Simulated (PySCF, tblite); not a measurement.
# C4H9F3SeSi: geometry, infrared bands and NMR shifts

What infrared bands and NMR shifts should C4H9F3SeSi (`CCC(F)(F)C[Se][SiH2]F`) show?

Computed with tblite 0.8.0 and PySCF 2.14.0, with density-fitted response routines of our own, on a single molecule in the gas phase. Atoms are numbered from 0 throughout.

### 1 The molecule as given

18 atoms, charge 0, multiplicity 1; geometry from: force field or distance geometry start.

Bonds of the start (Å): C0–C1 1.50, C1–C2 1.54, C2–F3 1.36, C2–F4 1.40, C2–C5 1.51, C5–Se6 1.94, Se6–Si7 2.27, Si7–F8 1.68, C0–H9 1.13, C0–H10 1.09, C0–H11 1.13, C1–H12 1.09, C1–H13 1.11, C5–H14 1.11, C5–H15 1.12, Si7–H16 1.46, Si7–H17 1.46.

### 2 Geometry optimisation with GFN2-xTB

What the job is given:

```
{"job": {"kind": "relax", "xc": "GFN2-xTB", "basis": "xTB"}, "charge": 0, "multiplicity": 1}
C     -2.578500    -0.073600    -0.966900
C     -1.652800     0.775700    -0.152400
C     -0.729700    -0.050500     0.755500
F     -1.411400    -0.813900     1.646400
F     -0.075100     0.917200     1.528400
C      0.329800    -0.782200    -0.027300
Se     1.359800     0.593900    -0.930700
Si     3.565200     0.109100    -1.123600
F      4.073200    -0.705300     0.253800
H     -3.271600    -0.666500    -0.305900
H     -2.074800    -0.706700    -1.704500
H     -3.229000     0.644100    -1.554600
H     -1.016600     1.383000    -0.800600
H     -2.194200     1.484600     0.502100
H     -0.217400    -1.428600    -0.748700
H      0.951800    -1.430900     0.647600
H      3.893800    -0.629600    -2.344400
H      4.268900     1.386500    -1.215200
```

Run with:

```console
OMP_NUM_THREADS=1 python probes_run.py task.json out
```

This one command runs all jobs of the session in turn.

Output:

```text
step      E/eV     max force
  0    -879.99840    2.097
  1    -880.19837    0.962
  2    -880.25017    0.458
  3    -880.27208    0.457
  4    -880.30391    0.428
  5    -880.31966    0.388
  6    -880.34575    0.345
  7    -880.36038    0.314
  8    -880.37531    0.256
  9    -880.38865    0.267
 10    -880.40170    0.289
 11    -880.41209    0.245
 12    -880.42121    0.250
 13    -880.43089    0.289
 14    -880.44180    0.247
 15    -880.45216    0.228
 16    -880.46091    0.243
 17    -880.46861    0.234
 18    -880.47516    0.212
 19    -880.48016    0.197
 20    -880.48401    0.200
 21    -880.48828    0.214
 22    -880.49418    0.230
 23    -880.50090    0.225
 24    -880.50652    0.187
 25    -880.51073    0.179
 26    -880.51506    0.156
 27    -880.52021    0.164
 28    -880.52482    0.182
 29    -880.52805    0.170
 30    -880.53039    0.123
 31    -880.53254    0.114
 32    -880.53438    0.098
 33    -880.53554    0.080
 34    -880.53626    0.071
 35    -880.53698    0.071
 36    -880.53788    0.065
 37    -880.53887    0.081
 38    -880.53987    0.094
 39    -880.54096    0.086
 40    -880.54226    0.088
 41    -880.54360    0.070
 42    -880.54459    0.067
 43    -880.54531    0.061
 44    -880.54609    0.081
 45    -880.54701    0.086
 46    -880.54781    0.061
 47    -880.54834    0.056
 48    -880.54875    0.049
 49    -880.54922    0.052
 50    -880.54981    0.057
 51    -880.55046    0.055
 52    -880.55113    0.063
 53    -880.55192    0.070
 54    -880.55292    0.073
 55    -880.55405    0.087
 56    -880.55513    0.075
 57    -880.55605    0.067
 58    -880.55685    0.062
 59    -880.55758    0.050
 60    -880.55810    0.043
 61    -880.55841    0.038
 62    -880.55865    0.032
 63    -880.55889    0.050
 64    -880.55910    0.031
 65    -880.55930    0.030
 66    -880.55951    0.033
 67    -880.55977    0.033
 68    -880.56008    0.040
 69    -880.56036    0.034
 70    -880.56055    0.034
 71    -880.56071    0.037
 72    -880.56088    0.039
 73    -880.56106    0.037
 74    -880.56123    0.027
 75    -880.56136    0.022
 76    -880.56145    0.018
 77    -880.56151    0.016
 78    -880.56156    0.018
 79    -880.56162    0.015
 80    -880.56170    0.020
 81    -880.56179    0.020
 82    -880.56186    0.019
 83    -880.56192    0.023
 84    -880.56197    0.021
 85    -880.56204    0.018
 86    -880.56211    0.014
 87    -880.56216    0.017
 88    -880.56221    0.020
 89    -880.56228    0.018
 90    -880.56238    0.023
 91    -880.56248    0.022
 92    -880.56255    0.019
 93    -880.56263    0.023
 94    -880.56274    0.027
 95    -880.56290    0.035
 96    -880.56311    0.035
 97    -880.56330    0.035
 98    -880.56345    0.037
 99    -880.56361    0.032
100    -880.56376    0.033
101    -880.56390    0.028
102    -880.56399    0.022
103    -880.56406    0.021
104    -880.56414    0.024
105    -880.56424    0.025
106    -880.56433    0.023
107    -880.56439    0.021
108    -880.56444    0.016
109    -880.56449    0.022
110    -880.56455    0.022
111    -880.56464    0.024
112    -880.56475    0.026
113    -880.56490    0.029
114    -880.56508    0.040
115    -880.56523    0.036
116    -880.56533    0.020
117    -880.56538    0.020
118    -880.56544    0.022
119    -880.56552    0.028
120    -880.56561    0.030
121    -880.56568    0.017
122    -880.56570    0.014
123    -880.56572    0.012
124    -880.56574    0.011
125    -880.56577    0.011
126    -880.56579    0.008
```

The steps of the relaxation: (not every step is listed)

```
step  energy from step 0 (eV)  largest force (eV/Å)
   0                   0.0000                2.0967
   1                  -0.2000                0.9620
   2                  -0.2518                0.4585
   3                  -0.2737                0.4569
   4                  -0.3055                0.4276
   5                  -0.3213                0.3881
   6                  -0.3474                0.3446
   7                  -0.3620                0.3140
   8                  -0.3769                0.2557
  19                  -0.4818                0.1968
  30                  -0.5320                0.1227
  41                  -0.5452                0.0704
  52                  -0.5527                0.0633
  63                  -0.5605                0.0502
  74                  -0.5628                0.0273
  85                  -0.5636                0.0175
  96                  -0.5647                0.0346
 107                  -0.5660                0.0211
 118                  -0.5670                0.0219
 121                  -0.5673                0.0169
 122                  -0.5673                0.0140
 123                  -0.5673                0.0117
 124                  -0.5673                0.0110
 125                  -0.5674                0.0114
 126                  -0.5674                0.0075
```

Close pairs (by a distance rule), those that changed most:

```
  bond  before (Å)  after (Å)  change (Å)
Si7–F8       1.679      1.605      -0.074
C0–H11       1.133      1.086      -0.047
 C0–H9       1.126      1.088      -0.039
C5–H15       1.124      1.090      -0.034
 C2–F4       1.401      1.367      -0.034
C5–Se6       1.942      1.974      +0.032
 C0–C1       1.497      1.522      +0.025
C5–H14       1.113      1.090      -0.023
```

The final coordinates are the input of the step that follows.

### 3 Harmonic vibrations with GFN2-xTB

What the job is given:

```
{"job": {"kind": "ir", "xc": "GFN2-xTB", "basis": "xTB"}, "charge": 0, "multiplicity": 1}
C     -2.459454    -0.070267    -1.031668
C     -1.752612     0.834205    -0.032302
C     -0.650909     0.116308     0.735977
F     -1.210610    -0.801731     1.588865
F     -0.032552     1.012952     1.562094
C      0.404481    -0.608215    -0.081650
Se     1.235449     0.585516    -1.415987
Si     3.417616    -0.018354    -1.179902
F      3.524990    -0.862421     0.181139
H     -2.813537    -0.975408    -0.543114
H     -1.790094    -0.340373    -1.846466
H     -3.313706     0.450799    -1.454687
H     -1.296857     1.687026    -0.541086
H     -2.460581     1.213182     0.707748
H     -0.050732    -1.453996    -0.595946
H      1.178796    -0.964567     0.597796
H      3.826512    -0.959250    -2.207534
H      4.235040     1.160912    -0.984454
```

Output:

```text
mode    cm-1     km/mol
  1     -28.6      6.77
  2       5.6      0.21
  3      47.5      1.87
  4      85.2      0.57
  5     105.6      3.35
  6     147.4      1.15
  7     185.7      8.93
  8     211.2      0.84
  9     260.5      3.99
 10     312.0      9.41
 11     327.3      3.28
 12     375.4     47.11
 13     419.5      9.71
 14     478.5      4.80
 15     483.5     78.08
 16     512.5      4.53
 17     551.9     30.74
 18     645.2      9.63
 19     694.0    280.16
 20     735.5    405.84
 21     777.1      3.92
 22     801.9     10.08
 23     827.3    100.72
 24     830.1     82.93
 25     948.3    141.95
 26    1006.3     36.49
 27    1026.7     66.46
 28    1097.6     10.80
 29    1117.5     40.81
 30    1159.6     59.53
 31    1200.3     20.28
 32    1230.1     17.48
 33    1250.3     32.25
 34    1331.8     14.92
 35    1405.7     11.77
 36    1413.4      5.19
 37    1457.1      9.47
 38    1492.0      4.23
 39    1500.4      4.54
 40    2346.8    225.35
 41    2382.3    177.03
 42    2977.9     23.38
 43    2990.1      3.91
 44    2993.6      6.80
 45    2996.4      2.48
 46    3025.6     43.05
 47    3040.6     19.55
 48    3054.2     18.46
```

The strongest bands and the atoms that carry them (share of the mass-weighted mode):

```
cm⁻¹  km/mol                                 atoms
 484    78.1          H17 40 %, H16 40 %, Si7 13 %
 694   280.2                    H16 55 %, H17 37 %
 736   405.8                    H17 48 %, H16 48 %
 827   100.7                     F8 34 %, Si7 23 %
 830    82.9  F8 25 %, Si7 17 %, H14 11 %, C5 11 %
 948   141.9  C2 41 %, F3 15 %, H12 12 %, H14 10 %
2347   225.3                              H16 96 %
2382   177.0                              H17 96 %
```

### 4 NMR shieldings: PBE0/pcSseg-1

Settings changed since step 3:

```diff
@@ -1,2 +1,2 @@
-{"job": {"kind": "ir", "xc": "GFN2-xTB", "basis": "xTB"}, "charge": 0, "multiplicity": 1}
+{"job": {"kind": "nmr", "xc": "PBE0", "basis": "pcSseg-1"}, "charge": 0, "multiplicity": 1}
 C     -2.459454    -0.070267    -1.031668
```

Level: GIAO PBE0/pcSseg-1 NMR shielding, non-relativistic, gas phase.

Output:

```text
coarse grid: 72616 points
cycle   1  E = -3147.1752148521  dE = -9.461e-02  |g| = 1.086e+00  |ddm| = 3.826e+00
cycle   2  E = -3147.0463218010  dE =  1.289e-01  |g| = 1.355e+00  |ddm| = 1.353e+00
cycle   3  E = -3147.3115866875  dE = -2.653e-01  |g| = 1.958e-01  |ddm| = 9.077e-01
cycle   4  E = -3147.3165460819  dE = -4.959e-03  |g| = 5.427e-02  |ddm| = 1.519e-01
cycle   5  E = -3147.3170912363  dE = -5.452e-04  |g| = 1.316e-02  |ddm| = 5.168e-02
cycle   6  E = -3147.3171302970  dE = -3.906e-05  |g| = 2.613e-03  |ddm| = 1.243e-02
cycle   7  E = -3147.3171315653  dE = -1.268e-06  |g| = 1.233e-03  |ddm| = 3.289e-03
final grid: 152992 points
cycle   8  E = -3147.3171840980  dE =  2.792e-07  |g| = 1.740e-03  |ddm| = 3.044e-03
cycle   9  E = -3147.3171832424  dE =  8.556e-07  |g| = 2.595e-03  |ddm| = 3.555e-03
cycle  10  E = -3147.3171847987  dE = -1.556e-06  |g| = 1.376e-04  |ddm| = 2.154e-03
cycle  11  E = -3147.3171848027  dE = -4.055e-09  |g| = 1.437e-05  |ddm| = 1.183e-04
cycle  12  E = -3147.3171848028  dE = -3.729e-11  |g| = 6.016e-06  |ddm| = 2.006e-05
converged SCF energy = -3147.3171848028

GIAO shielding tensors (ppm)
atom      isotropic    diamagn.    paramagn.     s11        s22        s33       span
  0 C      176.845     248.340     -71.495    168.552    174.857    187.126     18.574
  1 C      153.788     252.307     -98.520    140.542    148.030    172.791     32.250
  2 C       55.525     240.949    -185.424     42.866     53.202     70.506     27.640
  3 F      289.666     475.490    -185.824    201.908    308.609    358.480    156.572
  4 F      284.076     476.798    -192.723    194.293    309.074    348.859    154.566
  5 C      156.801     253.168     -96.367    131.036    161.849    177.518     46.482
  6 Se    2030.020    3003.994    -973.974   1670.137   1863.064   2556.859    886.722
  7 Si     335.298     877.653    -542.355    304.869    319.907    381.118     76.249
  8 F      393.405     471.619     -78.213    344.628    395.852    439.736     95.108
  9 H       30.608      29.682       0.926     25.924     28.972     36.929     11.004
 10 H       30.648      31.051      -0.403     24.790     32.301     34.852     10.062
 11 H       30.578      27.422       3.155     25.807     27.153     38.773     12.966
 12 H       29.520      32.153      -2.633     25.520     30.488     32.552      7.032
 13 H       29.679      30.093      -0.414     24.868     28.574     35.595     10.726
 14 H       28.757      32.819      -4.062     23.499     27.687     35.083     11.584
 15 H       28.385      32.501      -4.116     20.859     30.099     34.198     13.339
 16 H       25.649      27.038      -1.389     21.141     23.669     32.137     10.996
 17 H       25.707      27.308      -1.601     21.647     23.304     32.170     10.524
```

It took 60 s on 1 thread of Arm Neoverse V1, shared host; peak memory 0.96 GiB.

Shifts follow as δ = σ(reference) − σ, with reference shieldings (ppm) from runs at the same level and on the same kind of geometry: ¹H TMS 31.72, ¹³C TMS 186.9, ²⁹Si TMS 349.2, ¹⁹F CFCl3 170.9, ⁷⁷Se Me2Se 1758. The references are single molecules in the gas phase, so shifts against H2O, NH3, PH3, H3PO4 or CFCl3 are not on the usual liquid scales and can be off by tens of ppm. Atoms listed in one row are averaged.

```
       atoms                                 environment  σ (ppm)  δ (ppm)
          C2  fully substituted sp3 carbon bonded to 2 F     55.5    131.4
          C1                                     sp3 CH2    153.8     33.1
          C5                        sp3 CH2 bonded to Se    156.8     30.1
          C0                               methyl carbon    176.8     10.1
    H16, H17       hydrogen on a silicon bonded to F, Se    25.68     6.04
    H14, H15         hydrogen on an sp3 CH2 bonded to Se    28.57     3.15
    H12, H13                      hydrogen on an sp3 CH2    29.60     2.12
H9, H10, H11                 hydrogen on a methyl carbon    30.61     1.11
      F3, F4                     fluorine of a CF2 group    286.9   -115.9
          F8                       fluorine bonded to Si    393.4   -222.5
         Se6                    selenium bonded to C, Si     2030     -272
         Si7                silicon bonded to F, Se, 2 H    335.3     13.9
```

Charges from the same density, by scheme (e):

```
 atoms  Mulliken    IAO  Hirshfeld  ESP fit
    C0     -0.30  -0.42      -0.12    -0.13
    C1     -0.26  -0.29      -0.09    -0.04
    C2      0.48   0.57       0.18     0.51
F3, F4     -0.30  -0.31      -0.10    -0.22
    C5     -0.28  -0.39      -0.10    -0.78
   Se6     -0.39  -0.14      -0.04    -0.22
   Si7      0.95   0.98       0.40     0.76
    F8     -0.42  -0.53      -0.19    -0.32
```

Mayer bond orders: C0–C1 1.04, C1–C2 1.01, C2–F3 0.92, C2–F4 0.94, C2–C5 0.98, C5–Se6 1.00, Se6–Si7 0.95, Si7–F8 0.90.

### 5 Results

| quantity | value |
| --- | --- |
| strongest single infrared mode (GFN2-xTB) | 736 cm⁻¹, 406 km/mol |
| zero-point energy (GFN2-xTB) | 77.6 kcal/mol |
| ¹³C shifts against TMS (PBE0/pcSseg-1) | 131.4, 33.1, 30.1, 10.1 ppm |
| ¹H shifts against TMS (PBE0/pcSseg-1, means over atoms taken as alike) | 6.04, 3.15, 2.12, 1.11 ppm |
| ¹⁹F shifts against CFCl3 (PBE0/pcSseg-1, means over atoms taken as alike) | -115.9, -222.5 ppm |
| ⁷⁷Se shifts against Me2Se (PBE0/pcSseg-1) | -272 ppm |
| ²⁹Si shifts against TMS (PBE0/pcSseg-1) | 13.9 ppm |

What this shows: Over 126 steps the energy fell by 0.567 eV; of the close pairs, Si7–F8 changed most, 1.679 to 1.605 Å. The lowest mode is imaginary (29i cm⁻¹), so the xTB geometry is not a minimum. The strongest single mode, at 736 cm⁻¹, moves mainly H17 and H16. GFN2-xTB is a fitted tight-binding method: band positions and strengths are rough. Its intensities can rank the bands wrongly. At PBE0/pcSseg-1: The largest span, 887 ppm, is at Se6, where the paramagnetic term is -974 ppm. Spin-orbit coupling is left out, which matters for shieldings and couplings at and beside the heavy atoms.
